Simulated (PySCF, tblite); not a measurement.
# C5H10B2F2: geometry, infrared bands and NMR shifts

Wanted: the infrared bands and NMR shifts of C5H10B2F2 (`B/C(=C/C)CCB(F)F`), by calculation.

Programs: tblite 0.8.0 and PySCF 2.14.0, with density-fitted response routines of our own. Each step states its level of theory. These are calculated values for one molecule in the gas phase, unless marked as measured. Atoms are numbered from 0 throughout.

## (1) Starting geometry

19 atoms, charge 0, multiplicity 1; geometry from: force field or distance geometry start.

Bonds of the start (Å): B0–C1 1.57, C1–C2 1.32, C2–C3 1.45, C1–C4 1.49, C4–C5 1.52, C5–B6 1.56, B6–F7 1.45, B6–F8 1.45, B0–H9 1.20, B0–H10 1.16, C2–H11 1.11, C3–H12 1.09, C3–H13 1.13, C3–H14 1.12, C4–H15 1.14, C4–H16 1.10, C5–H17 1.12, C5–H18 1.11.

## (2) Optimising the geometry with GFN2-xTB

What the job is given:

```
{"job": {"kind": "relax", "xc": "GFN2-xTB", "basis": "xTB"}, "charge": 0, "multiplicity": 1}
B     -0.765300     1.589300    -1.376600
C     -0.675700     0.522800    -0.231900
C     -1.504500    -0.499200    -0.209600
C     -1.536000    -1.554100     0.781400
C      0.362300     0.665000     0.830000
C      1.769900     0.664000     0.258800
B      2.146500    -0.642300    -0.508500
F      2.129800    -1.971700     0.076900
F      2.396200    -0.587900    -1.935700
H     -1.242400     2.624400    -1.009700
H     -0.885000     1.314800    -2.502100
H     -2.258300    -0.532200    -1.029900
H     -0.604900    -1.800300     1.301800
H     -2.307800    -1.376700     1.585000
H     -1.880900    -2.483600     0.251700
H      0.238500     1.707700     1.262600
H      0.233000     0.018100     1.707200
H      2.499400     0.770100     1.095400
H      1.875200     1.581000    -0.354400
```

Command:

```console
OMP_NUM_THREADS=1 python probes_run.py task.json out
```

One launch serves the whole session: the jobs run in the order shown.

The program printed:

```text
step      E/eV     max force
  0    -755.30292    3.707
  1    -755.94584    2.320
  2    -756.11767    2.049
  3    -756.18715    1.076
  4    -756.25528    0.631
  5    -756.27106    0.357
  6    -756.28625    0.264
  7    -756.29533    0.289
  8    -756.30557    0.327
  9    -756.31414    0.255
 10    -756.32182    0.251
 11    -756.32764    0.184
 12    -756.33253    0.227
 13    -756.33700    0.157
 14    -756.34179    0.193
 15    -756.34752    0.211
 16    -756.35497    0.277
 17    -756.36429    0.292
 18    -756.37481    0.272
 19    -756.38561    0.236
 20    -756.39622    0.240
 21    -756.40649    0.273
 22    -756.41617    0.278
 23    -756.42447    0.214
 24    -756.43108    0.197
 25    -756.43522    0.268
 26    -756.43969    0.265
 27    -756.44421    0.190
 28    -756.45067    0.163
 29    -756.45291    0.138
 30    -756.45622    0.115
 31    -756.45809    0.113
 32    -756.46065    0.103
 33    -756.46319    0.163
 34    -756.46554    0.098
 35    -756.46693    0.081
 36    -756.46805    0.072
 37    -756.46928    0.090
 38    -756.47058    0.087
 39    -756.47181    0.066
 40    -756.47312    0.073
 41    -756.47443    0.081
 42    -756.47567    0.094
 43    -756.47673    0.082
 44    -756.47762    0.082
 45    -756.47834    0.078
 46    -756.47903    0.067
 47    -756.47977    0.075
 48    -756.48058    0.059
 49    -756.48127    0.056
 50    -756.48178    0.051
 51    -756.48221    0.047
 52    -756.48271    0.049
 53    -756.48328    0.053
 54    -756.48383    0.042
 55    -756.48426    0.041
 56    -756.48457    0.041
 57    -756.48482    0.031
 58    -756.48505    0.030
 59    -756.48524    0.032
 60    -756.48541    0.038
 61    -756.48555    0.032
 62    -756.48566    0.022
 63    -756.48577    0.020
 64    -756.48588    0.019
 65    -756.48596    0.018
 66    -756.48602    0.017
 67    -756.48609    0.020
 68    -756.48617    0.019
 69    -756.48625    0.021
 70    -756.48632    0.022
 71    -756.48637    0.019
 72    -756.48644    0.019
 73    -756.48652    0.019
 74    -756.48661    0.024
 75    -756.48670    0.023
 76    -756.48679    0.026
 77    -756.48691    0.029
 78    -756.48705    0.027
 79    -756.48717    0.021
 80    -756.48726    0.023
 81    -756.48735    0.024
 82    -756.48744    0.026
 83    -756.48753    0.022
 84    -756.48759    0.019
 85    -756.48763    0.018
 86    -756.48769    0.020
 87    -756.48775    0.021
 88    -756.48783    0.024
 89    -756.48791    0.026
 90    -756.48804    0.035
 91    -756.48823    0.045
 92    -756.48847    0.046
 93    -756.48869    0.032
 94    -756.48883    0.025
 95    -756.48891    0.022
 96    -756.48897    0.021
 97    -756.48904    0.017
 98    -756.48910    0.019
 99    -756.48915    0.019
100    -756.48920    0.019
101    -756.48926    0.016
102    -756.48933    0.015
103    -756.48942    0.019
104    -756.48951    0.024
105    -756.48961    0.024
106    -756.48975    0.027
107    -756.48991    0.027
108    -756.49007    0.037
109    -756.49012    0.034
110    -756.49032    0.030
111    -756.49043    0.023
112    -756.49060    0.023
113    -756.49065    0.021
114    -756.49075    0.027
115    -756.49082    0.026
116    -756.49097    0.023
117    -756.49110    0.024
118    -756.49124    0.025
119    -756.49134    0.025
120    -756.49144    0.024
121    -756.49154    0.023
122    -756.49162    0.033
123    -756.49169    0.025
124    -756.49177    0.021
125    -756.49187    0.017
126    -756.49192    0.016
127    -756.49199    0.013
128    -756.49203    0.016
129    -756.49207    0.014
130    -756.49210    0.013
131    -756.49214    0.013
132    -756.49217    0.014
133    -756.49222    0.013
134    -756.49227    0.015
135    -756.49232    0.014
136    -756.49237    0.014
137    -756.49240    0.013
138    -756.49243    0.009
```

Along the way: (not every step is listed)

```csv
step,energy from step 0 (eV),largest force (eV/Å)
0,0.0000,3.7067
1,-0.6429,2.3199
2,-0.8148,2.0491
3,-0.8842,1.0764
4,-0.9524,0.6308
5,-0.9681,0.3568
6,-0.9833,0.2638
7,-0.9924,0.2895
8,-1.0027,0.3267
20,-1.0933,0.2403
32,-1.1577,0.1032
44,-1.1747,0.0822
56,-1.1816,0.0408
68,-1.1833,0.0191
80,-1.1843,0.0229
92,-1.1856,0.0464
104,-1.1866,0.0242
116,-1.1880,0.0233
128,-1.1891,0.0157
133,-1.1893,0.0135
134,-1.1893,0.0150
135,-1.1894,0.0140
136,-1.1895,0.0138
137,-1.1895,0.0128
138,-1.1895,0.0090
```

Close pairs (by a distance rule), those that changed most:

```csv
bond,before (Å),after (Å),change (Å)
B6–F7,1.453,1.321,-0.132
B6–F8,1.450,1.318,-0.132
C2–C3,1.448,1.494,+0.046
C4–H15,1.136,1.092,-0.044
C3–H14,1.124,1.086,-0.038
C3–H13,1.128,1.091,-0.038
C2–H11,1.115,1.082,-0.032
C1–C2,1.316,1.346,+0.030
```

The final coordinates are the input of the step that follows.

## (3) Infrared spectrum with GFN2-xTB

What the job is given:

```
{"job": {"kind": "ir", "xc": "GFN2-xTB", "basis": "xTB"}, "charge": 0, "multiplicity": 1}
B     -0.906187     1.655555    -1.324986
C     -0.733480     0.560965    -0.253187
C     -1.490197    -0.551466    -0.292223
C     -1.477748    -1.683768     0.681638
C      0.289381     0.763280     0.843938
C      1.720483     0.729630     0.262691
B      2.089906    -0.664448    -0.375774
F      1.939068    -1.812428     0.259549
F      2.597724    -0.803621    -1.584364
H     -0.330394     2.670955    -1.242953
H     -1.645753     1.486370    -2.214312
H     -2.203623    -0.646110    -1.100272
H     -0.470908    -2.075377     0.813219
H     -1.833118    -1.351105     1.657575
H     -2.121684    -2.490288     0.342332
H      0.124476     1.740630     1.302248
H      0.200612     0.002803     1.619299
H      2.418967     0.952954     1.074131
H      1.822670     1.524718    -0.476012
```

The program printed:

```text
mode    cm-1     km/mol
  1       7.9      0.08
  2      32.0      0.88
  3      71.8      0.97
  4      83.3      1.71
  5     133.9      0.73
  6     181.5      0.73
  7     222.3      1.60
  8     275.1      0.16
  9     284.1      0.79
 10     315.0      2.44
 11     354.1      0.39
 12     422.8     25.56
 13     499.2     36.41
 14     512.1      2.77
 15     567.8     17.11
 16     730.3      7.42
 17     763.9     41.82
 18     777.0     48.64
 19     829.1     26.69
 20     831.4    112.79
 21     865.3     22.82
 22     959.3     15.06
 23    1018.0      2.20
 24    1021.1      1.80
 25    1065.9      0.43
 26    1081.0      2.67
 27    1111.4     13.31
 28    1159.4     22.01
 29    1172.3      3.77
 30    1242.6    209.93
 31    1259.3    162.37
 32    1267.1    261.19
 33    1307.9     22.23
 34    1318.8    185.95
 35    1334.1      7.59
 36    1397.4     11.81
 37    1454.8      9.11
 38    1470.5      6.90
 39    1479.5      4.66
 40    1494.9      1.89
 41    1637.0    127.49
 42    2636.2    134.12
 43    2667.0    140.75
 44    2955.9     21.75
 45    2970.5     34.08
 46    2993.3     15.27
 47    3005.0     10.05
 48    3014.6     37.49
 49    3033.1      1.90
 50    3049.5     14.34
 51    3060.5     53.70
```

Which atoms move in the most intense modes:

```csv
cm⁻¹,km/mol,atoms
831,112.8,"H9 30 %, H10 27 %, B0 24 %, H11 10 %"
1243,209.9,"B6 47 %, F8 15 %, H18 15 %"
1259,162.4,"C1 23 %, B0 21 %, H9 13 %, H10 13 %"
1267,261.2,"B6 64 %, F7 17 %"
1319,185.9,"H18 27 %, C5 23 %, B6 23 %, H15 11 %"
1637,127.5,"C2 48 %, C1 46 %"
2636,134.1,"H9 65 %, H10 30 %"
2667,140.8,"H10 62 %, H9 27 %, B0 11 %"
```

## (4) NMR shieldings: PBE0/pcSseg-1

Same as in step 3 but for these lines:

```diff
@@ -1,2 +1,2 @@
-{"job": {"kind": "ir", "xc": "GFN2-xTB", "basis": "xTB"}, "charge": 0, "multiplicity": 1}
+{"job": {"kind": "nmr", "xc": "PBE0", "basis": "pcSseg-1"}, "charge": 0, "multiplicity": 1}
 B     -0.906187     1.655555    -1.324986
```

Method: GIAO PBE0/pcSseg-1 NMR shielding, non-relativistic, gas phase.

The program printed:

```text
coarse grid: 15976 points
cycle   1  E = -445.3324444223  dE =  8.699e-01  |g| = 6.822e-01  |ddm| = 3.746e+00
cycle   2  E = -445.2910089829  dE =  4.144e-02  |g| = 8.920e-01  |ddm| = 9.636e-01
cycle   3  E = -445.4208818594  dE = -1.299e-01  |g| = 7.877e-02  |ddm| = 5.393e-01
cycle   4  E = -445.4219573991  dE = -1.076e-03  |g| = 3.835e-02  |ddm| = 8.379e-02
cycle   5  E = -445.4222875508  dE = -3.302e-04  |g| = 1.406e-02  |ddm| = 4.013e-02
cycle   6  E = -445.4223377826  dE = -5.023e-05  |g| = 3.479e-03  |ddm| = 1.401e-02
cycle   7  E = -445.4223405108  dE = -2.728e-06  |g| = 6.102e-04  |ddm| = 3.339e-03
final grid: 155384 points
cycle   8  E = -445.4836488453  dE = -9.805e-05  |g| = 8.777e-03  |ddm| = 4.089e-02
cycle   9  E = -445.4836447454  dE =  4.100e-06  |g| = 9.648e-03  |ddm| = 1.631e-02
cycle  10  E = -445.4836688288  dE = -2.408e-05  |g| = 7.941e-04  |ddm| = 8.786e-03
cycle  11  E = -445.4836689843  dE = -1.555e-07  |g| = 2.491e-04  |ddm| = 9.837e-04
cycle  12  E = -445.4836689968  dE = -1.244e-08  |g| = 1.028e-04  |ddm| = 2.449e-04
cycle  13  E = -445.4836689987  dE = -1.975e-09  |g| = 3.015e-05  |ddm| = 9.309e-05
cycle  14  E = -445.4836689989  dE = -1.986e-10  |g| = 8.990e-06  |ddm| = 2.792e-05
converged SCF energy = -445.4836689989

GIAO shielding tensors (ppm)
atom      isotropic    diamagn.    paramagn.     s11        s22        s33       span
  0 B       26.636     194.633    -167.998    -21.110    -19.358    120.375    141.485
  1 C       23.597     260.330    -236.734    -84.720    -17.721    173.232    257.952
  2 C       14.454     256.179    -241.725    -94.349     -5.370    143.081    237.429
  3 C      169.171     250.662     -81.491    154.346    171.876    181.292     26.945
  4 C      157.151     248.730     -91.579    146.819    159.656    164.979     18.161
  5 C      169.398     254.886     -85.489    158.881    165.380    183.933     25.052
  6 B       71.291     192.558    -121.268     42.051     80.498     91.323     49.272
  7 F      248.520     470.353    -221.833     64.300    298.974    382.286    317.987
  8 F      226.659     466.451    -239.792     39.472    284.352    356.152    316.680
  9 H       24.614      31.507      -6.893     17.646     26.718     29.478     11.831
 10 H       24.968      31.323      -6.355     19.109     27.750     28.044      8.935
 11 H       24.392      33.505      -9.113     22.302     23.263     27.610      5.308
 12 H       29.177      31.737      -2.560     23.673     29.418     34.442     10.769
 13 H       29.596      29.964      -0.369     25.389     28.203     35.195      9.806
 14 H       29.706      28.735       0.971     25.761     27.717     35.639      9.879
 15 H       29.221      32.000      -2.779     25.204     26.754     35.704     10.501
 16 H       28.934      34.186      -5.251     25.913     28.028     32.863      6.950
 17 H       30.414      29.512       0.902     26.518     27.423     37.302     10.783
 18 H       30.290      32.436      -2.146     26.169     29.034     35.667      9.499
```

Run time: 36 s. Hardware: 1 thread of Arm Neoverse V1, shared host; peak memory 0.91 GiB.

The references, computed at this level on geometries of the same kind, shield at (ppm): 1H TMS 31.72, 13C TMS 186.9, 19F CFCl3 170.9, 11B BF3·OEt2 100.1. Their shielding less the atom's gives the shift. The references are single molecules in the gas phase, so shifts against H2O, NH3, PH3, H3PO4 or CFCl3 are not on the usual liquid scales and can be off by tens of ppm. Atoms listed in one row are averaged.

```csv
atoms,environment,σ (ppm),δ (ppm),δ scaled to CDCl3
C2,alkene CH,14.5,172.5,166.4
C1,fully substituted alkene carbon,23.6,163.3,157.5
C4,allylic sp3 CH2,157.2,29.8,27.1
C3,allylic methyl carbon,169.2,17.8,15.4
C5,sp3 CH2 bonded to B,169.4,17.5,15.2
H11,hydrogen on an alkene CH,24.39,7.33,7.01
"H9, H10",hydrogen on a boron bonded to C,24.79,6.93,–
"H15, H16",hydrogen on an allylic sp3 CH2,29.08,2.64,2.59
"H12, H13, H14",hydrogen on an allylic methyl carbon,29.49,2.22,2.20
"H17, H18",hydrogen on an sp3 CH2 bonded to B,30.35,1.36,1.39
B0,"boron bonded to C, 2 H",26.6,73.4,–
B6,"boron bonded to C, 2 F",71.3,28.8,–
"F7, F8",fluorine bonded to B,237.6,-66.6,–
```

The scaled column applies a straight-line fit of computed shieldings to shifts measured in CDCl3, and one for carbons that bear F (root-mean-square error 0.16 ppm for H, 1.9 ppm for C).

Charges from the same density, by scheme (e):

```csv
atoms,Mulliken,IAO,Hirshfeld,ESP fit
B0,0.20,-0.01,0.12,0.25
C1,-0.47,-0.14,-0.08,-0.28
C2,-0.14,-0.06,0.01,0.10
C3,-0.23,-0.44,-0.11,-0.48
C4,-0.13,-0.24,-0.07,0.07
C5,-0.48,-0.45,-0.15,-0.42
B6,0.78,0.74,0.31,0.73
"F7, F8",-0.29,-0.31,-0.14,-0.30
```

Mayer bond orders: B0–C1 1.05, C1–C2 1.80, C2–C3 1.07, C1–C4 1.03, C4–C5 1.03, C5–B6 0.98, B6–F7 1.09, B6–F8 1.14.

## (5) Results

| quantity | value |
| --- | --- |
| strongest single infrared mode (GFN2-xTB) | 1267 cm⁻¹, 261 km/mol |
| zero-point energy (GFN2-xTB) | 90.6 kcal/mol |
| 13C shifts against TMS (PBE0/pcSseg-1) | 172.5, 163.3, 29.8, 17.8, 17.5 ppm |
| 1H shifts against TMS (PBE0/pcSseg-1, means over atoms taken as alike) | 7.33, 6.93, 2.64, 2.22, 1.36 ppm |
| 11B shifts against BF3·OEt2 (PBE0/pcSseg-1) | 73.4, 28.8 ppm |
| 19F shifts against CFCl3 (PBE0/pcSseg-1, means over atoms taken as alike) | -66.6 ppm |

What this shows: Over 138 steps the energy fell by 1.190 eV; of the close pairs, B6–F7 changed most, 1.453 to 1.321 Å. All 51 modes are real, so the xTB geometry is a minimum. The strongest single mode, at 1267 cm⁻¹, moves mainly B6. GFN2-xTB is a fitted tight-binding method: band positions and strengths are rough. Its intensities can rank the bands wrongly. H11 (hydrogen on an alkene CH) lies farthest downfield among hydrogen, at 7.33 ppm; attached to an sp2 carbon and in the plane of the double bond. At PBE0/pcSseg-1: Shielding is most anisotropic at F7, F8 (span 317 ppm, paramagnetic term -231 ppm).
